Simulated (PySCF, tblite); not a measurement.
# C4H9BF3P: geometry, infrared bands and NMR shifts

Wanted: the infrared bands and NMR shifts of C4H9BF3P (`C[P@@H+](C1CC1)[B-](F)(F)F`), by calculation.

Computed with tblite 0.8.0 and PySCF 2.14.0, with density-fitted response routines of our own, on a single molecule in the gas phase. Atoms count from 0, in the outputs and in this text.

## Step 1: The starting structure

18 atoms, charge 0, multiplicity 1; geometry from: force field or distance geometry start.

Bonds of the start (Å): C0–P1 1.84, P1–C2 1.78, C2–C3 1.50, C3–C4 1.49, P1–B5 1.88, B5–F6 1.47, B5–F7 1.44, B5–F8 1.45, C4–C2 1.53, C0–H9 1.11, C0–H10 1.11, C0–H11 1.11, P1–H12 1.40, C2–H13 1.12, C3–H14 1.11, C3–H15 1.13, C4–H16 1.12, C4–H17 1.11.

## Step 2: Geometry optimisation with GFN2-xTB

What the job is given:

```
{"job": {"kind": "relax", "xc": "GFN2-xTB", "basis": "xTB"}, "charge": 0, "multiplicity": 1}
C      1.837900    -1.460400     0.167800
P      0.714800    -0.164200    -0.494400
C     -1.003400    -0.631000    -0.388400
C     -1.879500    -0.202100     0.748400
C     -1.979800     0.541200    -0.535800
B      1.098900     1.516900     0.261300
F      2.561900     1.665000     0.226600
F      0.570500     2.583600    -0.549500
F      0.723000     1.609300     1.656300
H      2.678000    -0.947900     0.683600
H      1.277800    -2.106700     0.880300
H      2.228400    -2.064100    -0.681900
H      1.036600    -0.071300    -1.852300
H     -1.320000    -1.590900    -0.860100
H     -1.478100     0.347300     1.619200
H     -2.765100    -0.867700     0.965200
H     -2.799200     0.302200    -1.257200
H     -1.511600     1.547200    -0.600600
```

Command:

```console
$ OMP_NUM_THREADS=1 python probes_run.py task.json out
```

The driver reads the jobs from task.json and runs them one after another.

After this run come: Infrared spectrum with GFN2-xTB; Shielding tensors: PBE0/pcSseg-1.

**Question.** After this job, these run on its result: GFN2-xTB harmonic vibrations, gas phase; GIAO PBE0/pcSseg-1 NMR shielding, non-relativistic, gas phase. Predict these results of the whole session: strongest single infrared mode (GFN2-xTB); zero-point energy (GFN2-xTB); 13C shifts against TMS (PBE0/pcSseg-1); 1H shifts against TMS (PBE0/pcSseg-1); 31P shifts against H3PO4 (PBE0/pcSseg-1); 11B shifts against BF3·OEt2 (PBE0/pcSseg-1); 19F shifts against CFCl3 (PBE0/pcSseg-1); surface potential, least and greatest.

The runs gave:

| quantity | value |
| --- | --- |
| strongest single infrared mode (GFN2-xTB) | 518 cm⁻¹, 426 km/mol |
| zero-point energy (GFN2-xTB) | 80.5 kcal/mol |
| 13C shifts against TMS (PBE0/pcSseg-1) | 6.1, 5.1, 4.9, 4.0 ppm |
| 1H shifts against TMS (PBE0/pcSseg-1) | 4.56, 1.48, 1.19, 1.19, 0.86, 0.80, 0.69 ppm |
| 31P shifts against H3PO4 (PBE0/pcSseg-1) | -77.7 ppm |
| 11B shifts against BF3·OEt2 (PBE0/pcSseg-1) | -1.3 ppm |
| 19F shifts against CFCl3 (PBE0/pcSseg-1) | -136.5 ppm |
| surface potential, least and greatest | -1.53 V and 1.45 V |

What this shows: The optimisation took 121 steps and gained 0.789 eV; among the bonded pairs, P1–B5 changed most, from 1.883 to 2.111 Å. No mode is imaginary among the 48: a minimum at this level. The strongest single mode, at 518 cm⁻¹, moves mainly B5. GFN2-xTB is a fitted tight-binding method: band positions and strengths are rough. Its intensities can rank the bands wrongly.

Wall times with 18 atoms in the input: PBE0/pcSseg-1 NMR shielding in PySCF, 41 s, on one thread of Arm Neoverse V1. Each time covers all that its run computed. The hosts were shared, so the times are rough.
